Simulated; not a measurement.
**The cluster Ga2H3 (doublet): inputs that go wrong**

2 inputs were typed for the cluster Ga2H3 (doublet). Each is run as it stands; the log then has to tell whether the result can be used.

The runs use an electronic-structure code, Gaussian basis; the settings change from run to run.

2 further runs of the same task are left out: 2 set aside as unsound or not needed. Runs told in other sessions of the task aren't counted.

**1. The geometry**

The geometry comes from an earlier relaxation with r2SCAN-D4 in a triple-zeta def2 set; it is a stationary point.

5 atoms, charge 0, spin multiplicity 2.

Atoms are counted from 1 here; the program's logs count them from 0.

Bond lengths: Ga1–Ga2 2.363 Å, Ga1–H3 1.569 Å, Ga2–H4 1.559 Å, Ga2–H5 1.560 Å. Angles: Ga2–Ga1–H3 158.6°, Ga1–Ga2–H4 117.3°, Ga1–Ga2–H5 117.5°, H4–Ga2–H5 123.4°.

As a file:

```
Ga    0.7881    0.8989   -0.7534
Ga   -0.5098   -0.5711    0.5652
H     1.4079    1.5445   -2.0419
H     0.2127   -1.8121    1.1732
H    -1.8989   -0.0603    1.0569
```

**2. Attempt 1**

Input file in.yaml:

```yaml
crystal:
  periodic: [false, false, false]
  atoms:
    - {symbol: Ga, position_ang: [0.786897, 0.940073, -0.734065]}
    - {symbol: Ga, position_ang: [-0.482964, -0.559733, 0.553571]}
    - {symbol: H, position_ang: [1.357982, 1.586794, -2.055963]}
    - {symbol: H, position_ang: [0.231224, -1.842598, 1.138717]}
    - {symbol: H, position_ang: [-1.880263, -0.019804, 1.055009]}
basis:
  gaussian: {orbitals: def2-mTZVPP}
magnetization: {spin_polarized: true, initial_magnetization: 2}
hamiltonian: {xc: {name: r2SCAN50}, pseudopotentials: {relativity: scalar}}
scf: {omitted_lower_state_checks: [starts]}
output: {forces: true}
```

Command:

```
$ dft run in.yaml --threads 4 --pin off --events-out ev --progress --plain --max-ram 3916MiB
```

Log:

```text
Error: a molecule whose nuclei and cores have a total charge of 65 cannot have a net charge of 0 together with 2 unpaired electrons
```

It took 0.05 s on 4 threads of Arm Neoverse V2, shared host.

Diagnosis: The program refused the input. The number of unpaired electrons doesn't fit the electron count. Its coordinates are also moved off the relaxed structure (shortest distance 1.58 Å, against 1.56 Å), and have to be restored too. 

**3. Attempt 2**

Input file in.yaml:

```yaml
crystal:
  periodic: [true, true, true]
  atoms:
    - {symbol: Ga, position_ang: [0.788059, 0.898900, -0.753421]}
    - {symbol: Ga, position_ang: [-0.509775, -0.571085, 0.565181]}
    - {symbol: H, position_ang: [1.407937, 1.544500, -2.041858]}
    - {symbol: H, position_ang: [0.212702, -1.812081, 1.173212]}
    - {symbol: H, position_ang: [-1.898913, -0.060254, 1.056886]}
basis:
  gaussian: {orbitals: cc-pVTZ}
magnetization: {spin_polarized: true, initial_magnetization: 1}
hamiltonian: {xc: {name: wB97X}}
scf: {omitted_lower_state_checks: [starts]}
```

Launched as before.

Log:

```text
Error: YAML parse error: error: line 2 column 3: crystal: missing field `lattice` (a structure is typed as `lattice` and `atoms`, a molecule's as `atoms` in Å alone, or read from a run's directory, `checkpoint`)
 --> <input>:2:3
  |
1 | crystal:
2 |   periodic: [true, true, true]
  |   ^ crystal: missing field `lattice` (a structure is typed as `lattice` and `atoms`, a molecule's as `atoms` in Å alone, or read from a run's directory, `checkpoint`)
3 |   atoms:
4 |     - {symbol: Ga, position_ang: [0.788059, 0.898900, -0.753421]}
  |
```

It took 0.05 s on 4 threads of Arm Neoverse V2, shared host.

**Diagnosis.** The program refused the input. The molecule is marked periodic without a cell. Fix: set periodic to false, or give a lattice.

**4. How the tries ended**

| attempt | level | ended | cause | time |
| --- | --- | --- | --- | --- |
| 1 | r2SCAN50/def2-mTZVPP | refused | the number of unpaired electrons doesn't fit the electron count | 0.05 s |
| 2 | wB97X/cc-pVTZ | refused | the molecule is marked periodic without a cell | 0.05 s |

**Reading.** 2 refused. A refusal costs next to no computing time.
